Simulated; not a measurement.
# PbSeS (2H monolayer (Janus) type, one sheet): optics runs under varied settings

Aim: run 3 optics inputs for PbSeS (2H monolayer (Janus) type, one sheet) as typed, and read from each log whether it ends well.

Computed with an electronic-structure code (plane waves, PAW; the settings change from run to run, as each input shows, unless a step's input says otherwise).

1 further run of the same task is left out (it didn't finish).

### 1 The system as given

It takes space group P3m1 (No. 156, trigonal). Conventional cell: a = 3.802 Å, b = 3.802 Å, c = 30.603 Å, α = 90.00°, β = 90.00°, γ = 120.00°. Pb (site symmetry 3m) has 3 S at 2.73 Å and 3 Se at 2.86 Å as nearest neighbours. S (site symmetry 3m) has 3 Pb at 2.73 Å as nearest neighbours. Se (site symmetry 3m) is surrounded by 3 Pb at 2.86 Å.

Coordinates:

```xyz
3
Lattice="3.8024 0.0000 0.0000 -1.9012 3.2930 0.0000 0.0000 0.0000 30.6034" Properties=species:S:1:pos:R:3 pbc="T T T"
Pb    0.0000    2.1953    9.0700
S     1.9012    1.0977   10.6957
Se    1.9012    1.0977    7.2343
```

The cell was relaxed beforehand with r2SCAN; those runs aren't shown. The cell holds one sheet and vacuum, and is periodic in the plane alone; ε, where given, is a mean over the whole height of the cell, so ε₂ and ε₁ − 1 scale inversely with that height and aren't the sheet's own values. No run includes spin-orbit coupling, which matters for Pb.

For scale, an earlier run with the standard settings (PBE, 6×6×1, gaussian width 0.1 eV, scissors 0 eV) gave tallest peak of ε₂: 7.9 at 0.20 eV.

### 2 Run 1

input.yaml

```yaml
crystal:
  lattice:
    - [3.802436058, 0.0, 0.0]
    - [-1.901218029, 3.2930062225, 0.0]
    - [0.0, 0.0, 30.6034323592]
  atoms:
    - { symbol: Pb, position: [0.3333333333, 0.6666666667, 0.2963727178] }
    - { symbol: S, position: [0.6666666667, 0.3333333333, 0.3494937868] }
    - { symbol: Se, position: [0.6666666667, 0.3333333333, 0.2363874754] }
  periodic: [true, true, false]
kpoints:
  mp_grid: { grid: [6, 6, 1] }
hamiltonian:
  xc: pbesol
scf:
  occupations: { method: fermi_dirac, width: 0.02 }
output:
  optics:
    e_range: [0, 6]
    de: 0.2
    sigma: 0.15
    scissors: 0
    scheme: fermi_dirac
    drude_damping: 0.05
    bands: scf
```

Standard output (excerpt; [...] marks lines left out):

```text
[...]
Pseudopotentials: kind: paw
Pseudopotential: Pb, paw, valence charge 14, recommended cutoff 420 eV (normal), Pb.paw
Pseudopotential: S, paw, valence charge 6, recommended cutoff 420 eV (normal), S.paw
Pseudopotential: Se, paw, valence charge 16, recommended cutoff 420 eV (normal), Se.paw
Functional definition: PBEsol
[...]
Crystal: 3 atoms, lattice volume = 383.199 Å³
Basis set: ecut = 420 eV, 7507 PW (Γ)
Bands: 22, of which v1, the nominal top of the filled ones, is band 18 counted from 1 (17 counted from 0)
Symmetry: 6 space group operations
Space group: P3m1 (ITA 156), of the structure as read, at distance tolerance 7.3e-5 Å
k-points: 7 of 36 (time reversal used)
[...]
SCF iter   1: F=—  HF=-18063.330564 eV  |F-HF|=—  |Δ(HF+E_count)|=         —  Δρ=2.49e-3  dr2=1.56e-1  ethr=1.77e-3  ⟨swp⟩=15.7  Hψ=1307  notcnv=0
[...]
SCF iter  11: F=-18063.320975 eV  HF=-18063.320975 eV  |F-HF|=3.64e-11  |Δ(HF+E_count)|=  1.89e-10  Δρ=2.45e-8  dr2=1.84e-12  ethr=1.00e-12  ⟨swp⟩=5.6  Hψ=563  notcnv=0
[...]
SCF converged after 11 iterations
Free energy (F): -18063.320975 eV
[...]
E sigma→0 (E₀):  -18063.319462 eV
Entropy (-TS):   -0.003026 eV (-1.009 meV/atom)
Fermi energy:    -6.176143 eV
[...]
--- Band table (eV; the first three rows and the last of 7) ---
  k-point 0: bands = ["-53.1624", "-53.1624", "-53.1230", "-53.1230", "-53.1096", "-22.8032", "-22.8032", "-22.7264", "-22.6804", "-22.6804", "-19.7103", "-18.2794", "-13.0864", "-7.6408", "-6.9314", "-6.9314", "-6.0307", "-6.0189", "-6.0189", "-2.3151", "-1.3346", "-1.3346"]
[...]
  the weakly bound empty levels are not read free of the cell's end (no_gap_told)
```

Wall time 36 s (1 × NVIDIA H100 80GB HBM3 with 2 threads of AMD EPYC 7R13 (Zen 3), shared host); peak host memory 1.6 GiB.

From the head of optics.tsv:

```
# eps2_relative_error = 0.0031
# drude_weight_relative_error = 0.0180
# drude_damping_ev = 5e-2
# drude_plasma_energy_squared_ev2(xx yy zz xy xz yz) = 1.462359 1.462359 0.000000 0.000000 0.000000 0.000000
# drude_plasma_energy_ev(xx yy zz) = 1.209281 1.209281 0.000000
# f_sum_n_eff(xx yy zz) = 10.250936 10.250936 8.615346 of n_electrons = 36.000000
# n_bands = 22
# valid_up_to_ev = 3.262501
```

The dielectric function from optics.tsv (yy equals xx), cut at 3.2 eV, above which the bands summed leave lines out:

```csv
E (eV),ε₂ xx,ε₂ zz,ε₁ xx,ε₁ zz
0.20,12.04,0.06,-26.32,3.12
0.40,5.64,0.17,-3.79,3.18
0.60,4.10,0.35,-0.81,3.24
0.80,2.83,0.62,0.26,3.19
1.00,2.10,0.80,1.04,2.93
1.20,1.75,0.70,1.63,2.73
1.40,1.67,0.60,2.09,2.75
1.60,1.76,0.62,2.47,2.82
1.80,2.22,0.65,2.81,2.84
2.00,3.10,0.68,2.52,2.92
2.20,3.39,0.77,1.35,3.03
2.40,2.64,0.87,0.46,3.13
2.60,1.76,0.97,0.37,3.28
2.80,1.22,1.19,0.69,3.57
3.00,1.02,1.70,1.07,3.89
3.20,1.10,2.60,1.38,3.98
```

Tallest peaks of ε₂ in the range shown (mean of the periodic axes): 3.4 at 2.20 eV. At the low end of the range, 0.20 eV, ε₂ stands higher still (12.0). The bands are partly filled, so the low end hangs on the mesh and the damping.

### 3 Run 2

Edit input.yaml of step 2 so:

```diff
@@ -13,3 +13,3 @@
 hamiltonian:
-  xc: pbesol
+  xc: r2scan
 scf:
@@ -18,5 +18,5 @@
   optics:
-    e_range: [0, 6]
-    de: 0.2
-    sigma: 0.15
+    e_range: [0, 30]
+    de: 0.1
+    sigma: 0.05
     scissors: 0
```

Standard output:

```text
Engine: dft, x86_64-unknown-linux-gnu
Pseudopotentials: kind: paw
Pseudopotential: Pb, paw, valence charge 14, recommended cutoff 500 eV (meta_gga), Pb.paw
Pseudopotential: S, paw, valence charge 6, recommended cutoff 500 eV (meta_gga), S.paw
Pseudopotential: Se, paw, valence charge 16, recommended cutoff 500 eV (meta_gga), Se.paw
Functional definition: r2SCAN
  parameter k0 = 0.174
  parameter k1 = 0.065
  parameter a1 = 4.9479
  exchange = r2scan_x(k0 = k0, k1 = k1, a1 = a1)
  correlation = r2scan_c
Crystal: 3 atoms, lattice volume = 383.199 Å³
Basis set: ecut = 500 eV, 9609 PW (Γ), exchange–correlation on 120×120×900 points (64 copies of the dense FFT grid, shifted against one another)
Bands: 22, of which v1, the nominal top of the filled ones, is band 18 counted from 1 (17 counted from 0)
Symmetry: 6 space group operations
Space group: P3m1 (ITA 156), of the structure as read, at distance tolerance 7.3e-5 Å
k-points: 7 of 36 (time reversal used)
Non-local potential: Pb, projectors of the file, l = 0: 2, l = 1: 2, l = 2: 2, l = 3: 2
Non-local potential: S, projectors of the file, l = 0: 2, l = 1: 2, l = 2: 2
Non-local potential: Se, projectors of the file, l = 0: 2, l = 1: 2, l = 2: 3, l = 3: 1
PAW form: soft (Blöchl's): semilocal exchange-correlation on the pseudo side does not see the compensation charge
PAW frozen core: Pb, regenerated for the run's functional (the file was generated under x = pbe(κ = 0.804, μ = 0.2195149727645171), c = pbe(β = 0.06672455060314922))
PAW frozen core: S, regenerated for the run's functional (the file was generated under x = pbe(κ = 0.804, μ = 0.2195149727645171), c = pbe(β = 0.06672455060314922))
PAW frozen core: Se, regenerated for the run's functional (the file was generated under x = pbe(κ = 0.804, μ = 0.2195149727645171), c = pbe(β = 0.06672455060314922))
PAW one-centre angular grid: Pb, 590 points (default); XC on 160 Gauss nodes
PAW one-centre angular grid: S, 302 points (default); XC on 160 Gauss nodes
PAW one-centre angular grid: Se, 590 points (default); XC on 160 Gauss nodes
Initial density: superposition of atomic densities (neutral atoms: chi_scale 0, normalization atom), corrected by the library's trained network
Initial wavefunctions: pseudopotential atomic-orbital guess
Functional: x = r2scan, c = r2scan; τ floored in thin density (d = 2e-4 eV/Å³)
SCF iter   1: F=—  HF=-18304.299913 eV  |F-HF|=—  |Δ(HF+E_count)|=         —  Δρ=4.48e-3  dr2=2.96e-1  dr2_τ=9.26e-3  ethr=1.77e-3  ⟨swp⟩=14.6  Hψ=1255  notcnv=0
preconditioner: auto → LDOS  [insulator: Δε(μ)=0.095 eV  Ē_g=13.819 eV  σ=0.020 eV  W_gap=0.66  n_scr=16 (ndim 8)  ℏωp=9.7 eV  f_vac=0.766  D(μ)=2.12/eV (n_scr^D=8)  ε∞_Penn≈1.5  β→1.0]
SCF iter   2: F=—  HF=-18304.303743 eV  |F-HF|=—  |Δ(HF+E_count)|=   3.83e-3  Δρ=1.52e-3  dr2=2.84e-2  dr2_τ=9.24e-4  ethr=8.22e-4  ⟨swp⟩=3.6  Hψ=337  notcnv=0
SCF iter   3: F=—  HF=-18304.299169 eV  |F-HF|=—  |Δ(HF+E_count)|=   4.57e-3  Δρ=1.37e-3  dr2=1.02e-2  dr2_τ=1.40e-4  ethr=7.89e-5  ⟨swp⟩=4.3  Hψ=405  notcnv=0
SCF iter   4: F=—  HF=-18304.296825 eV  |F-HF|=—  |Δ(HF+E_count)|=   2.34e-3  Δρ=1.42e-4  dr2=1.24e-4  dr2_τ=2.77e-6  ethr=2.84e-5  ⟨swp⟩=3.6  Hψ=371  notcnv=0
SCF iter   5: F=—  HF=-18304.296818 eV  |F-HF|=—  |Δ(HF+E_count)|=   6.61e-6  Δρ=6.04e-5  dr2=2.38e-5  dr2_τ=1.32e-6  ethr=3.45e-7  ⟨swp⟩=3.6  Hψ=324  notcnv=0
SCF iter   6: F=—  HF=-18304.296812 eV  |F-HF|=—  |Δ(HF+E_count)|=   6.45e-6  Δρ=1.42e-5  dr2=8.70e-7  dr2_τ=5.88e-8  ethr=6.61e-8  ⟨swp⟩=2.9  Hψ=275  notcnv=0
SCF iter   7: F=—  HF=-18304.296972 eV  |F-HF|=—  |Δ(HF+E_count)|=   1.60e-4  Δρ=5.93e-6  dr2=2.70e-7  dr2_τ=8.36e-9  ethr=2.42e-9  ⟨swp⟩=3.4  Hψ=367  notcnv=0
SCF iter   8: F=—  HF=-18304.296972 eV  |F-HF|=—  |Δ(HF+E_count)|=   8.16e-8  Δρ=1.73e-6  dr2=1.42e-8  dr2_τ=7.27e-10  ethr=7.49e-10  ⟨swp⟩=2.7  Hψ=306  notcnv=0
SCF iter   9: F=—  HF=-18304.296972 eV  |F-HF|=—  |Δ(HF+E_count)|=   6.98e-9  Δρ=4.30e-7  dr2=1.35e-9  dr2_τ=4.26e-11  ethr=3.94e-11  ⟨swp⟩=3.4  Hψ=314  notcnv=0
SCF iter  10: F=—  HF=-18304.296972 eV  |F-HF|=—  |Δ(HF+E_count)|=   1.23e-9  Δρ=1.61e-7  dr2=2.97e-10  dr2_τ=4.75e-12  ethr=3.75e-12  ⟨swp⟩=3.0  Hψ=305  notcnv=0
SCF iter  11: F=—  HF=-18304.296972 eV  |F-HF|=—  |Δ(HF+E_count)|=  2.22e-10  Δρ=4.75e-8  dr2=1.34e-11  dr2_τ=1.19e-12  ethr=1.00e-12  ⟨swp⟩=3.1  Hψ=303  notcnv=0
SCF iter  12: F=-18304.296972 eV  HF=-18304.296972 eV  |F-HF|=2.55e-11  |Δ(HF+E_count)|=  4.37e-11  Δρ=1.20e-8  dr2=9.61e-13  dr2_τ=2.65e-14  ethr=1.00e-12  ⟨swp⟩=5.0  Hψ=532  notcnv=0
SCF 1 converged in 12 iterations: F = -18304.296972 eV  dr2 = 9.61e-13
Optics k sum: 0 of 7 k-points
[...]
SCF converged after 12 iterations
Free energy (F): -18304.296972 eV
Harris-Foulkes:  -18304.296972 eV  (|F-HF|=2.55e-11)
Internal energy: -18304.293472 eV  (E = F + TS)
E sigma→0 (E₀):  -18304.295222 eV
Entropy (-TS):   -0.003500 eV (-1.167 meV/atom)
Fermi energy:    -6.435266 eV
--- Per-component energies (eV) ---
  E_band       = -964.443593
  E_kinetic    = 512.403238
  E_local      = -60602.990769  (includes V_loc(G=0)·N_el)
  E_nonlocal   = -213.530652
  E_hartree    = 29905.347926
  E_xc         = -393.744247
  E_vxc        = -339.670987  (∫ρ·V_xc dr)
  E_paw        = -12974.544013  (= ΣΔE_a)
  E_vpaw       = -151.667166  (= ΣTr[D̂ρ^β])
  E_aug_tail   = -0.000185  (compensation charges beyond the density's cutoff)
  E_vtau       = 20.316964  (kinetic-family band-sum trace: ∫τ·v_τ [+ j·A + Jᵃ·Aᵃ] dr)
  E_ewald      = 25463.674265
  E_core_change = -0.909035  (= ΣΔE_core)
  E_smearing   = -0.003500  (= −TS)
  E_closure    = 0.000000  (closes the sum)
  Σ components = -18304.296972   (vs F -18304.296972, Δ=0.00e0)
--- Band table (eV; the first three rows and the last of 7) ---
  k-point 0: bands = ["-54.1315", "-54.1315", "-54.0966", "-54.0966", "-54.0837", "-23.7440", "-23.7440", "-23.6482", "-23.6104", "-23.6104", "-20.4772", "-19.0331", "-13.4043", "-7.9520", "-7.2398", "-7.2398", "-6.2844", "-6.2844", "-6.1009", "-1.8858", "-1.1734", "-1.1734"]
  k-point 1: bands = ["-54.1315", "-54.1314", "-54.0966", "-54.0966", "-54.0836", "-23.7657", "-23.7101", "-23.6608", "-23.6250", "-23.6170", "-20.1809", "-18.8079", "-13.4967", "-8.6302", "-7.9958", "-7.6005", "-7.2788", "-6.4761", "-5.3886", "-2.1594", "-0.9292", "-0.8240"]
  k-point 2: bands = ["-54.1315", "-54.1310", "-54.0968", "-54.0966", "-54.0834", "-23.8124", "-23.7501", "-23.6427", "-23.6284", "-23.5801", "-19.4327", "-18.3170", "-14.0608", "-9.7887", "-9.3521", "-8.2311", "-7.0842", "-6.7705", "-5.9682", "-2.8575", "-0.9634", "-0.6427"]
  k-point 6: bands = ["-54.1311", "-54.1311", "-54.0967", "-54.0967", "-54.0833", "-23.7955", "-23.7481", "-23.6751", "-23.6602", "-23.5598", "-18.6575", "-17.9051", "-14.6433", "-10.4531", "-9.6980", "-9.3981", "-8.3035", "-6.6691", "-5.7823", "-3.3017", "0.1672", "0.2627"]
  the weakly bound empty levels are not read free of the cell's end (no_gap_told)
```

Run time: 44 s. Hardware: 1 × NVIDIA H100 80GB HBM3 with 2 threads of AMD EPYC 7R13 (Zen 3), shared host; peak host memory 2.2 GiB.

From the head of optics.tsv:

```
# eps2_relative_error = 0.0065
# drude_weight_relative_error = 0.0090
# drude_damping_ev = 5e-2
# drude_plasma_energy_squared_ev2(xx yy zz xy xz yz) = 0.902064 0.902064 0.000000 0.000000 0.000000 0.000000
# drude_plasma_energy_ev(xx yy zz) = 0.949771 0.949771 0.000000
# f_sum_n_eff(xx yy zz) = 10.512764 10.512764 8.956616 of n_electrons = 36.000000
# n_bands = 22
# valid_up_to_ev = 4.612308
```

The dielectric function from optics.tsv (yy equals xx), one row in 3 (narrow peaks fall between the rows), cut at 4.6 eV, above which the bands summed leave lines out:

```csv
E (eV),ε₂ xx,ε₂ zz,ε₁ xx,ε₁ zz
0.10,43.46,0.00,-60.48,2.78
0.40,4.21,0.05,-3.82,2.90
0.70,1.25,0.24,0.49,2.98
1.00,1.10,0.92,2.12,2.73
1.30,1.38,0.39,2.29,2.62
1.60,1.24,0.42,2.53,2.76
1.90,1.13,0.72,3.27,2.76
2.20,3.72,0.52,4.06,2.88
2.50,3.60,0.94,-0.28,3.03
2.80,1.41,0.94,0.18,2.98
3.10,0.83,1.10,0.90,3.44
3.40,0.88,2.04,1.70,4.18
3.70,1.80,4.52,0.99,4.15
4.00,1.41,4.88,0.72,-2.64
4.30,0.28,1.06,0.79,0.20
4.60,0.19,1.58,1.47,0.99
```

(Part 1 of 2 ends here.)
